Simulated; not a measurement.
**InB3: one candidate structure**

Where does InB3 go from the start given, Li3N type (P6/mmm, No. 191)?

Program: an electronic-structure code. Level of theory: DFT r2SCAN, scalar-relativistic, plane waves, PAW. These are calculated values, not measurements.

## 1. The structure to begin with

Symmetry: P6/mmm, No. 191, hexagonal system. Conventional cell: a = 3.683 Å, b = 3.683 Å, c = 3.888 Å, α = 90.00°, β = 90.00°, γ = 120.00°. In (site symmetry 6/mmm) is surrounded by 8 B at 1.94 to 2.13 Å. B (site symmetry 6/mmm) is surrounded by 2 In at 1.94 Å. Around B (site symmetry -6m2) lie 3 B at 2.13 Å and 3 In at 2.13 Å.

Structure file:

```
CELL_PARAMETERS angstrom
3.68348 0.00000 0.00000
-1.84174 3.18999 0.00000
0.00000 0.00000 3.88753
ATOMIC_POSITIONS crystal
In 0.00000 0.00000 0.00000
B 0.00000 0.00000 0.50000
B 0.33333 0.66667 0.00000
B 0.66667 0.33333 0.00000
```

## 2. Probe: one point at the start

Contents of input.yaml:

```yaml
crystal:
  lattice:
    - [3.6834793635, 0.0, 0.0]
    - [-1.8417396818, 3.1899867032, 0.0]
    - [0.0, 0.0, 3.8875302296]
  atoms:
    - { symbol: In, position: [0.0, 0.0, 0.0] }
    - { symbol: B, position: [0.0, 0.0, 0.5] }
    - { symbol: B, position: [0.3333333333, 0.6666666667, 0.0] }
    - { symbol: B, position: [0.6666666667, 0.3333333333, 0.0] }
basis:
  ecutwfc: 500
kpoints:
  mp_grid: { grid: [6, 6, 6] }
hamiltonian:
  xc: r2scan
scf:
  occupations: { method: gaussian, width: 0.1 }
  lower_state_search: "off"
output:
  forces: true
  stress: true
  eigenvalues: true
```

Run with:

```
$ dft run input.yaml --threads 1 --pin off --max-ram 2560MiB --backend cpu --events-out ev --progress --plain --runs-dir out
```

The log of the run (excerpt; [...] marks lines left out):

```text
Warning: RAYON_NUM_THREADS=1 ignored (pool sized by the plan → 1); use --threads N
[...]
Pseudopotentials: kind: paw
Pseudopotential: In, paw, valence charge 13, recommended cutoff 500 eV (meta_gga), In.paw
Pseudopotential: B, paw, valence charge 3, recommended cutoff 500 eV (meta_gga), B.paw
Functional definition: r2SCAN
[...]
Crystal: 4 atoms, lattice volume = 45.679 Å³
Basis set: ecut = 500 eV, 1167 PW (Γ), exchange–correlation on 108×108×120 points (64 copies of the dense FFT grid, shifted against one another)
Bands: 15, of which v1, the nominal top of the filled ones, is band 11 counted from 1 (10 counted from 0)
Symmetry: 24 space group operations
Space group: P6/mmm (ITA 191), of the structure as read, at distance tolerance 3.6e-5 Å
k-points: 28 of 216
[...]
SCF iter   1: F=-6067.786572 eV  HF=-6067.770146 eV  |F-HF|=1.64e-2  |Δ(HF+E_count)|=         —  Δρ=1.33e-2  dr2=6.06e-2  dr2_τ=1.83e-1  ethr=1.77e-3  ⟨swp⟩=6.1  Hψ=2495  notcnv=0
[...]
SCF iter   8: F=-6067.814932 eV  HF=-6067.814932 eV  |F-HF|=3.09e-9  |Δ(HF+E_count)|=   1.55e-8  Δρ=4.50e-6  dr2=5.41e-9  dr2_τ=1.05e-10  ethr=4.55e-10  ⟨swp⟩=6.0  Hψ=1980  notcnv=0
[...]
SCF converged after 8 iterations
Free energy (F): -6067.814932 eV
[...]
E sigma→0 (E₀):  -6067.809494 eV
Entropy (-TS):   -0.010877 eV (-2.719 meV/atom)
Fermi energy:    11.136191 eV
[...]
--- Forces (eV/Å), atoms counted from 1 ---
  atom   1  In     0.00000000     0.00000000     0.00000000
  atom   2  B      0.00000000     0.00000000     0.00000000
  atom   3  B     -0.00000000     0.00000000     0.00000000
  atom   4  B      0.00000000    -0.00000000     0.00000000
[...]
--- Stress (GPa, compression-positive) ---
       53.440518      -0.000000       0.000000
       -0.000000      53.440518       0.000000
        0.000000       0.000000      80.858957
  P = ⅓ Tr σ = 62.5800 GPa (625.800 kbar)
--- Band table (eV; the first three rows and the last of 28) ---
  k-point 0: bands = ["-6.7156", "-6.2081", "-6.2081", "-5.4083", "-5.4083", "-4.3460", "5.0858", "7.8439", "8.9626", "8.9626", "9.3136", "9.3136", "10.8472", "13.0456", "15.1652"]
[...]
```

Wall time 4.9 s (1 thread of Arm Neoverse V1, shared host); peak memory 0.4 GiB.

The probe gives pressure 62.6 GPa, largest force 0.00 eV/Å, gap on this mesh none (metal). With stress or forces this large, a rough relaxation on a coarse mesh goes ahead of the careful one.

## 3. Coarse relaxation

Changes to input.yaml since step 2:

```diff
@@ -13,3 +13,3 @@
 kpoints:
-  mp_grid: { grid: [6, 6, 6] }
+  mp_grid: { grid: [6, 6, 4] }
 hamiltonian:
@@ -23 +23,6 @@
   eigenvalues: true
+relax:
+  adjacent_minimum: "off"
+  f_tol: 0.04
+  max_steps: 70
+  cell: { stress_tol: 0.4 }
```

Run with:

```
$ dft run input.yaml --threads 1 --pin off --max-ram 2560MiB --backend cpu --events-out ev --progress --plain --runs-dir out
```

The log of the run:

```text
Warning: RAYON_NUM_THREADS=1 ignored (pool sized by the plan → 1); use --threads N
Engine: dft, aarch64-unknown-linux-gnu
[... 4 set-up lines as earlier in the session ...]
  parameter k0 = 0.174
  parameter k1 = 0.065
  parameter a1 = 4.9479
  exchange = r2scan_x(k0 = k0, k1 = k1, a1 = a1)
  correlation = r2scan_c
Crystal: 4 atoms, lattice volume = 45.679 Å³
Basis set: ecut = 500 eV, 1167 PW (Γ), exchange–correlation on 108×108×120 points (64 copies of the dense FFT grid, shifted against one another)
Bands: 15, of which v1, the nominal top of the filled ones, is band 11 counted from 1 (10 counted from 0)
[... 2 set-up lines as earlier in the session ...]
k-points: 21 of 144
Non-local potential: In, projectors of the file, l = 0: 2, l = 1: 2, l = 2: 2, l = 3: 2
Non-local potential: B, projectors of the file, l = 0: 2, l = 1: 2, l = 2: 1
PAW form: soft (Blöchl's): semilocal exchange-correlation on the pseudo side does not see the compensation charge
PAW frozen core: In, regenerated for the run's functional (the file was generated under x = pbe(κ = 0.804, μ = 0.2195149727645171), c = pbe(β = 0.06672455060314922))
PAW frozen core: B, regenerated for the run's functional (the file was generated under x = pbe(κ = 0.804, μ = 0.2195149727645171), c = pbe(β = 0.06672455060314922))
PAW one-centre angular grid: In, 590 points (default); XC on 289 of its mesh's 2783 points in the sphere
PAW one-centre angular grid: B, 302 points (default); XC on 160 Gauss nodes
Initial density: superposition of atomic densities (neutral atoms: chi_scale 0, normalization atom), corrected by the library's trained network
Initial wavefunctions: pseudopotential atomic-orbital guess
Functional: x = r2scan, c = r2scan; τ floored in thin density (d = 2e-4 eV/Å³)
SCF iter   1: F=-6067.768383 eV  HF=-6067.749932 eV  |F-HF|=1.85e-2  |Δ(HF+E_count)|=         —  Δρ=1.34e-2  dr2=5.79e-2  dr2_τ=1.83e-1  ethr=1.77e-3  ⟨swp⟩=6.0  Hψ=1870  notcnv=0
preconditioner: auto → none  [metal: Δε(μ)=0.068 eV  Ē_g=13.323 eV  σ=0.100 eV  W_gap=0.37  n_scr=8 (ndim 8)  ℏωp=25.8 eV  f_vac=0.000  D(μ)=2.23/eV (n_scr^D=20)  sad-step TF]
SCF iter   2: F=-6067.791001 eV  HF=-6067.792798 eV  |F-HF|=1.80e-3  |Δ(HF+E_count)|=   4.29e-2  Δρ=6.83e-3  dr2=1.40e-2  dr2_τ=2.42e-4  ethr=2.63e-4  ⟨swp⟩=2.1  Hψ=792  notcnv=0
SCF iter   3: F=-6067.793643 eV  HF=-6067.793804 eV  |F-HF|=1.61e-4  |Δ(HF+E_count)|=   1.01e-3  Δρ=1.38e-3  dr2=6.52e-4  dr2_τ=2.04e-5  ethr=6.36e-5  ⟨swp⟩=2.3  Hψ=637  notcnv=0
SCF iter   4: F=-6067.793841 eV  HF=-6067.793852 eV  |F-HF|=1.06e-5  |Δ(HF+E_count)|=   4.74e-5  Δρ=3.55e-4  dr2=4.32e-5  dr2_τ=9.09e-7  ethr=2.96e-6  ⟨swp⟩=2.1  Hψ=635  notcnv=0
SCF iter   5: F=-6067.793852 eV  HF=-6067.793858 eV  |F-HF|=6.07e-6  |Δ(HF+E_count)|=   6.33e-6  Δρ=1.06e-4  dr2=8.43e-6  dr2_τ=3.29e-7  ethr=1.96e-7  ⟨swp⟩=2.4  Hψ=490  notcnv=0
SCF iter   6: F=-6067.793853 eV  HF=-6067.793858 eV  |F-HF|=4.69e-6  |Δ(HF+E_count)|=   9.91e-8  Δρ=7.53e-5  dr2=6.23e-6  dr2_τ=2.01e-7  ethr=3.83e-8  ⟨swp⟩=2.5  Hψ=523  notcnv=0
SCF iter   7: F=-6067.793856 eV  HF=-6067.793857 eV  |F-HF|=8.63e-7  |Δ(HF+E_count)|=   8.97e-7  Δρ=3.41e-5  dr2=1.19e-6  dr2_τ=1.19e-9  ethr=2.83e-8  ⟨swp⟩=1.1  Hψ=318  notcnv=0
SCF iter   8: F=-6067.793857 eV  HF=-6067.793857 eV  |F-HF|=6.67e-8  |Δ(HF+E_count)|=   1.89e-7  Δρ=9.25e-6  dr2=9.04e-8  dr2_τ=1.30e-10  ethr=4.55e-10  ⟨swp⟩=4.9  Hψ=1595  notcnv=0
SCF 1 converged in 8 iterations: F = -6067.793857 eV  dr2 = 9.04e-8
relax step   1: F+E_penalty+E_count = -6067.79385695 eV  Δ(F+E_penalty+E_count) = +0.000e0 eV  max|allowed force component| = 1.850e-16 eV/Å  Δτ_max = 0.0000 Å  P = +62.099 GPa  Ω = 45.679 Å³  (8 SCF iters, dr2 threshold 1.00e-7 eV, accepted)
Crystal: 4 atoms, lattice volume = 51.201 Å³
Basis set: ecut = 500 eV, 1281 PW (Γ), exchange–correlation on 108×108×120 points (64 copies of the dense FFT grid, shifted against one another)
Initial density: handed on by an earlier stage of this run
Initial wavefunctions: those handed on with the density
iter 1 solved again at ethr=2.02e-4 eV; its pass at ethr=3.10e-3 eV (dr2=4.44e-2 eV) is discarded
SCF iter   1: F=-6069.467658 eV  HF=-6069.286103 eV  |F-HF|=1.82e-1  |Δ(HF+E_count)|=         —  Δρ=8.25e-3  dr2=4.50e-2  dr2_τ=1.04e-1  ethr=2.02e-4  ⟨swp⟩=1.0  Hψ=2614  notcnv=0
preconditioner: auto → none  [insulator: Δε(μ)=0.137 eV  Ē_g=12.673 eV  σ=0.100 eV  W_gap=0.60  n_scr=8 (ndim 8)  ℏωp=24.3 eV  f_vac=0.000  D(μ)=3.04/eV (n_scr^D=22)  ε∞_Penn≈4.7]
SCF iter   2: F=-6069.491903 eV  HF=-6069.496019 eV  |F-HF|=4.12e-3  |Δ(HF+E_count)|=   2.10e-1  Δρ=4.88e-3  dr2=9.87e-3  dr2_τ=1.55e-4  ethr=2.02e-4  ⟨swp⟩=2.0  Hψ=714  notcnv=0
SCF iter   3: F=-6069.493211 eV  HF=-6069.493778 eV  |F-HF|=5.67e-4  |Δ(HF+E_count)|=   2.24e-3  Δρ=1.66e-3  dr2=1.69e-3  dr2_τ=5.12e-5  ethr=4.49e-5  ⟨swp⟩=2.9  Hψ=626  notcnv=0
SCF iter   4: F=-6069.492071 eV  HF=-6069.494242 eV  |F-HF|=2.17e-3  |Δ(HF+E_count)|=   4.63e-4  Δρ=1.38e-3  dr2=2.66e-3  dr2_τ=8.05e-5  ethr=7.67e-6  ⟨swp⟩=2.2  Hψ=567  notcnv=0
SCF iter   5: F=-6069.493723 eV  HF=-6069.493720 eV  |F-HF|=3.40e-6  |Δ(HF+E_count)|=   5.22e-4  Δρ=2.58e-4  dr2=2.13e-5  dr2_τ=7.68e-7  ethr=7.67e-6  ⟨swp⟩=2.0  Hψ=484  notcnv=0
SCF iter   6: F=-6069.493723 eV  HF=-6069.493722 eV  |F-HF|=1.50e-6  |Δ(HF+E_count)|=   1.89e-6  Δρ=9.80e-5  dr2=3.04e-6  dr2_τ=1.19e-7  ethr=9.69e-8  ⟨swp⟩=2.0  Hψ=483  notcnv=0
SCF iter   7: F=-6069.493724 eV  HF=-6069.493724 eV  |F-HF|=7.57e-8  |Δ(HF+E_count)|=   1.89e-6  Δρ=2.05e-5  dr2=1.27e-7  dr2_τ=1.75e-9  ethr=1.82e-9  ⟨swp⟩=4.3  Hψ=1717  notcnv=0
SCF 2 converged in 7 iterations: F = -6069.493724 eV  dr2 = 1.27e-7
relax step   2: F+E_penalty+E_count = -6069.49372385 eV  Δ(F+E_penalty+E_count) = -1.700e0 eV  max|allowed force component| = 7.401e-17 eV/Å  Δτ_max = 0.0000 Å  P = +35.933 GPa  Ω = 51.201 Å³  energy of the carried Pulay correction = -8.664e-4 eV  (7 SCF iters, dr2 threshold 4.00e-7 eV, accepted)
Crystal: 4 atoms, lattice volume = 57.742 Å³
Basis set: ecut = 500 eV, 1473 PW (Γ), exchange–correlation on 108×108×120 points (64 copies of the dense FFT grid, shifted against one another)
iter 1 solved again at ethr=1.94e-4 eV; its pass at ethr=3.10e-3 eV (dr2=4.28e-2 eV) is discarded
SCF iter   1: F=-6070.548583 eV  HF=-6070.348144 eV  |F-HF|=2.00e-1  |Δ(HF+E_count)|=         —  Δρ=6.96e-3  dr2=4.29e-2  dr2_τ=1.05e-1  ethr=1.94e-4  ⟨swp⟩=1.2  Hψ=2590  notcnv=0
preconditioner: auto → none  [metal: Δε(μ)=0.094 eV  Ē_g=12.038 eV  σ=0.100 eV  W_gap=0.49  n_scr=8 (ndim 8)  ℏωp=22.9 eV  f_vac=0.000  D(μ)=1.70/eV (n_scr^D=8)]
SCF iter   2: F=-6070.568530 eV  HF=-6070.582732 eV  |F-HF|=1.42e-2  |Δ(HF+E_count)|=   2.35e-1  Δρ=4.79e-3  dr2=2.17e-2  dr2_τ=5.87e-4  ethr=1.94e-4  ⟨swp⟩=2.1  Hψ=716  notcnv=0
SCF iter   3: F=-6070.576234 eV  HF=-6070.579319 eV  |F-HF|=3.08e-3  |Δ(HF+E_count)|=   3.41e-3  Δρ=2.81e-3  dr2=5.82e-3  dr2_τ=1.43e-4  ethr=9.88e-5  ⟨swp⟩=1.8  Hψ=523  notcnv=0
SCF iter   4: F=-6070.578176 eV  HF=-6070.578576 eV  |F-HF|=4.00e-4  |Δ(HF+E_count)|=   7.43e-4  Δρ=8.74e-4  dr2=6.62e-4  dr2_τ=4.49e-5  ethr=2.65e-5  ⟨swp⟩=2.2  Hψ=634  notcnv=0
SCF iter   5: F=-6070.578485 eV  HF=-6070.578503 eV  |F-HF|=1.72e-5  |Δ(HF+E_count)|=   7.34e-5  Δρ=3.35e-4  dr2=5.61e-5  dr2_τ=8.25e-7  ethr=3.01e-6  ⟨swp⟩=2.5  Hψ=603  notcnv=0
SCF iter   6: F=-6070.578508 eV  HF=-6070.578507 eV  |F-HF|=6.95e-7  |Δ(HF+E_count)|=   4.33e-6  Δρ=1.08e-4  dr2=4.06e-6  dr2_τ=6.45e-8  ethr=2.55e-7  ⟨swp⟩=2.6  Hψ=501  notcnv=0
SCF iter   7: F=-6070.578509 eV  HF=-6070.578509 eV  |F-HF|=3.03e-8  |Δ(HF+E_count)|=   2.08e-6  Δρ=1.41e-5  dr2=5.05e-8  dr2_τ=1.11e-9  ethr=1.82e-9  ⟨swp⟩=4.9  Hψ=1801  notcnv=0
SCF 3 converged in 7 iterations: F = -6070.578509 eV  dr2 = 5.05e-8
relax step   3: F+E_penalty+E_count = -6070.57850899 eV  Δ(F+E_penalty+E_count) = -1.085e0 eV  max|allowed force component| = 3.701e-17 eV/Å  Δτ_max = 0.0000 Å  P = +18.027 GPa  Ω = 57.742 Å³  energy of the carried Pulay correction = -1.772e-3 eV  (7 SCF iters, dr2 threshold 4.00e-7 eV, accepted)
[... 14 lines left out ...]
relax step   4: F+E_penalty+E_count = -6071.09692114 eV  Δ(F+E_penalty+E_count) = -5.184e-1 eV  max|allowed force component| = 8.558e-17 eV/Å  Δτ_max = 0.0000 Å  P = +4.220 GPa  Ω = 65.642 Å³  energy of the carried Pulay correction = -2.726e-3 eV  (9 SCF iters, dr2 threshold 4.00e-7 eV, accepted)
[... 13 lines left out ...]
relax step   5: F+E_penalty+E_count = -6071.14435063 eV  Δ(F+E_penalty+E_count) = -4.743e-2 eV  max|allowed force component| = 3.701e-17 eV/Å  Δτ_max = 0.0000 Å  P = +0.922 GPa  Ω = 68.481 Å³  energy of the carried Pulay correction = -3.039e-3 eV  (8 SCF iters, dr2 threshold 4.00e-7 eV, accepted)
[... 11 lines left out ...]
relax step   6: F+E_penalty+E_count = -6071.14968052 eV  Δ(F+E_penalty+E_count) = -5.330e-3 eV  max|allowed force component| = 7.401e-17 eV/Å  Δτ_max = 0.0000 Å  P = +0.207 GPa  Ω = 69.156 Å³  energy of the carried Pulay correction = -3.115e-3 eV  (6 SCF iters, dr2 threshold 4.00e-7 eV, accepted)
[... 10 lines left out ...]
relax step   7: F+E_penalty+E_count = -6071.16309386 eV  Δ(F+E_penalty+E_count) = -1.341e-2 eV  max|allowed force component| = 6.939e-17 eV/Å  Δτ_max = 0.0000 Å  P = +0.369 GPa  Ω = 69.156 Å³  stress off target by 5.88e-1 GPa  SCF on the basis re-selected at this cell (its energy is not comparable with the rows above)  (5 SCF iters)
[... 11 lines left out ...]
relax step   8: F+E_penalty+E_count = -6071.16366171 eV  Δ(F+E_penalty+E_count) = -5.679e-4 eV  max|allowed force component| = 4.626e-17 eV/Å  Δτ_max = 0.0000 Å  P = +0.015 GPa  Ω = 69.534 Å³  energy of the carried Pulay correction = -2.215e-5 eV  (5 SCF iters, dr2 threshold 4.00e-7 eV, accepted)
iter 1 solved again at ethr=1.99e-7 eV; its pass at ethr=3.10e-3 eV (dr2=4.39e-5 eV) is discarded
SCF iter   1: F=-6071.163684 eV  HF=-6071.163684 eV  |F-HF|=1.82e-8  |Δ(HF+E_count)|=         —  Δρ=8.96e-6  dr2=8.94e-8  dr2_τ=6.38e-9  ethr=1.99e-7  ⟨swp⟩=3.3  Hψ=2826  notcnv=0
preconditioner: auto → Kerker (q_TF=auto, 2.252 Å⁻¹)  [metal: Δε(μ)=0.056 eV  Ē_g=11.248 eV  σ=0.100 eV  W_gap=0.30  n_scr=20 (ndim 8)  ℏωp=20.9 eV  f_vac=0.000  D(μ)=2.69/eV (n_scr^D=20)]
SCF iter   2: F=-6071.163683 eV  HF=-6071.163683 eV  |F-HF|=8.89e-9  |Δ(HF+E_count)|=   1.43e-6  Δρ=5.72e-6  dr2=4.07e-8  dr2_τ=3.58e-10  ethr=4.06e-10  ⟨swp⟩=2.3  Hψ=513  notcnv=0
SCF iter   3: F=-6071.163683 eV  HF=-6071.163683 eV  |F-HF|=1.73e-9  |Δ(HF+E_count)|=   1.70e-8  Δρ=2.16e-6  dr2=8.19e-9  dr2_τ=1.82e-10  ethr=1.85e-10  ⟨swp⟩=1.9  Hψ=410  notcnv=0
SCF iter   4: F=-6071.163683 eV  HF=-6071.163683 eV  |F-HF|=1.62e-10  |Δ(HF+E_count)|=  6.35e-10  Δρ=6.75e-7  dr2=3.08e-10  dr2_τ=1.05e-11  ethr=1.16e-11  ⟨swp⟩=5.5  Hψ=1347  notcnv=0
SCF 9 converged in 4 iterations: F = -6071.163683 eV  dr2 = 3.08e-10
relax step   9: F+E_penalty+E_count = -6071.16368282 eV  Δ(F+E_penalty+E_count) = -2.111e-5 eV  max|allowed force component| = 5.551e-17 eV/Å  Δτ_max = 0.0000 Å  P = +0.016 GPa  Ω = 69.534 Å³  stress off target by 3.12e-2 GPa  SCF on the basis re-selected at this cell (its energy is not comparable with the rows above)  (4 SCF iters)
basis re-selected at this cell: Δ(F+E_penalty+E_count) = -2.111e-5 eV, ΔP = +0.000 GPa vs the last step (what re-selecting the basis moved, of the pressure what is left beyond the Pulay correction that the steps carried, after the strain that the cell walked since its last selection, with what the two solves' SCF thresholds leave and, on support functions, any second-order correction that the steps lacked; it is no measure of the basis error at this ecutwfc). This SCF's stress stands 3.12e-2 GPa from its target on what of the cell is left free (relax.cell.stress_tol is 4.00e-1 GPa) and its largest allowed force component is 5.55e-17 eV/Å (relax.f_tol is 4.00e-2 eV/Å): within both
SCF converged after 4 iterations
Free energy (F): -6071.163683 eV
Harris-Foulkes:  -6071.163683 eV  (|F-HF|=1.62e-10)
Internal energy: -6071.150220 eV  (E = F + TS)
E sigma→0 (E₀):  -6071.156951 eV
Entropy (-TS):   -0.013463 eV (-3.366 meV/atom)
Fermi energy:    5.655016 eV
--- Per-component energies (eV) ---
  E_band       = -85.031433
  E_kinetic    = 355.987853
  E_local      = -1649.890674  (includes V_loc(G=0)·N_el)
  E_nonlocal   = 411.604858
  E_hartree    = 660.754694
  E_xc         = -283.817207
  E_vxc        = -214.624049  (∫ρ·V_xc dr)
  E_paw        = -4425.085163  (= ΣΔE_a)
  E_vpaw       = -322.355490  (= ΣTr[D̂ρ^β])
  E_aug_tail   = 0.000006  (compensation charges beyond the density's cutoff)
  E_vtau       = 12.736177  (kinetic-family band-sum trace: ∫τ·v_τ [+ j·A + Jᵃ·Aᵃ] dr)
  E_ewald      = -1141.614805
  E_core_change = 0.910220  (= ΣΔE_core)
  E_smearing   = -0.013463  (= −TS)
  E_closure    = 0.000000  (closes the sum)
  Σ components = -6071.163683   (vs F -6071.163683, Δ=0.00e0)
--- Forces (eV/Å), atoms counted from 1 ---
  atom   1  In     0.00000000     0.00000000     0.00000000
  atom   2  B     -0.00000000     0.00000000     0.00000000
  atom   3  B     -0.00000000    -0.00000000     0.00000000
  atom   4  B      0.00000000     0.00000000     0.00000000
  max |Σ_I F_I| component: 1.85e-17 eV/Å
--- Stress (GPa, compression-positive) ---
        0.007990       0.000000       0.000000
        0.000000       0.007990       0.000000
        0.000000       0.000000       0.031226
  P = ⅓ Tr σ = 0.0157 GPa (0.157 kbar)
--- Band table (eV; the first three rows and the last of 21) ---
  k-point 0: bands = ["-9.7504", "-9.6017", "-9.6017", "-9.2802", "-9.2802", "-6.1548", "1.1696", "1.7495", "4.3164", "4.6127", "4.6127", "4.8305", "4.8305", "7.5569", "8.9107"]
  k-point 1: bands = ["-9.7372", "-9.6012", "-9.6012", "-9.2878", "-9.2878", "-5.9207", "-0.9052", "3.8953", "4.3685", "4.6486", "4.6486", "5.1816", "5.1816", "6.9140", "8.2794"]
  k-point 2: bands = ["-9.7243", "-9.6008", "-9.6008", "-9.2955", "-9.2955", "-5.6150", "-1.9828", "4.4232", "4.6855", "4.6855", "5.5228", "5.7151", "5.7151", "5.7303", "7.4955"]
  k-point 20: bands = ["-9.5836", "-9.5301", "-9.5301", "-9.3274", "-9.3274", "-2.0752", "-2.0752", "-1.9614", "-0.8885", "4.3285", "4.3285", "6.9782", "8.5657", "8.5657", "9.0929"]
--- Relaxed structure (7 steps of the walk, 7 accepted, 2 SCFs on fresh bases) ---
  F+E_penalty+E_count = -6071.16368282 eV   max|allowed force component| = 5.551e-17 eV/Å   (the final SCF, on the basis selected at the relaxed cell)
  cell:  # Å, volume = 69.5344 Å³
    - [4.174039021055855, 3.271198036182899e-11, 0.0]
    - [-2.087019510556257, 3.6148238286055436, 0.0]
    - [0.0, 0.0, 4.608464878736309]
  atoms:
    - { symbol: In, position: [-2.6163764451160546e-36, 5.660084166162595e-36, 0.0] }
    - { symbol: B, position: [6.50102712948122e-36, -3.7104996200302765e-35, 0.49999999999999994] }
    - { symbol: B, position: [0.3333333333333333, 0.6666666666666667, 0.0] }
    - { symbol: B, position: [0.6666666666666665, 0.3333333333333333, 0.0] }
```

Run time: 41 s. Hardware: 1 thread of Arm Neoverse V1, shared host; peak memory 0.49 GiB.

Relaxation path:

| step | energy from step 1 (eV/cell) | largest force component (eV/Å) | pressure (GPa) | volume (Å³) |
| --- | --- | --- | --- | --- |
| 1 | 0.0000 | 0.0000 | 62.10 | 45.68 |
| 2 | -1.6999 | 0.0000 | 35.93 | 51.20 |
| 3 | -2.7847 | 0.0000 | 18.03 | 57.74 |
| 4 | -3.3031 | 0.0000 | 4.22 | 65.64 |
| 5 | -3.3505 | 0.0000 | 0.92 | 68.48 |
| 6 | -3.3558 | 0.0000 | 0.21 | 69.16 |
| 7 | -3.3692 | 0.0000 | 0.37 | 69.16 |
| 8 | -3.3698 | 0.0000 | 0.02 | 69.53 |
| 9 | -3.3698 | 0.0000 | 0.02 | 69.53 |

Step 1 is the start. Steps 7, 9 each repeat the geometry before them on a plane-wave basis chosen anew, so the energy can jump there without any move.

|  | before | after | change |
| --- | --- | --- | --- |
| a (Å) | 3.683 | 4.174 | +13.3 % |
| b (Å) | 3.683 | 4.174 | +13.3 % |
| c (Å) | 3.888 | 4.608 | +18.5 % |
| volume (Å³/atom) | 11.42 | 17.38 | +52.2 % |
| shortest distance (Å) | 1.944 | 2.304 | +18.5 % |
| space group (0.01 Å) | P6/mmm | P6/mmm | same |

The run keeps the 24 symmetry operations of the start, so it could not have lowered the symmetry.

(Part 1 of 2 ends here.)
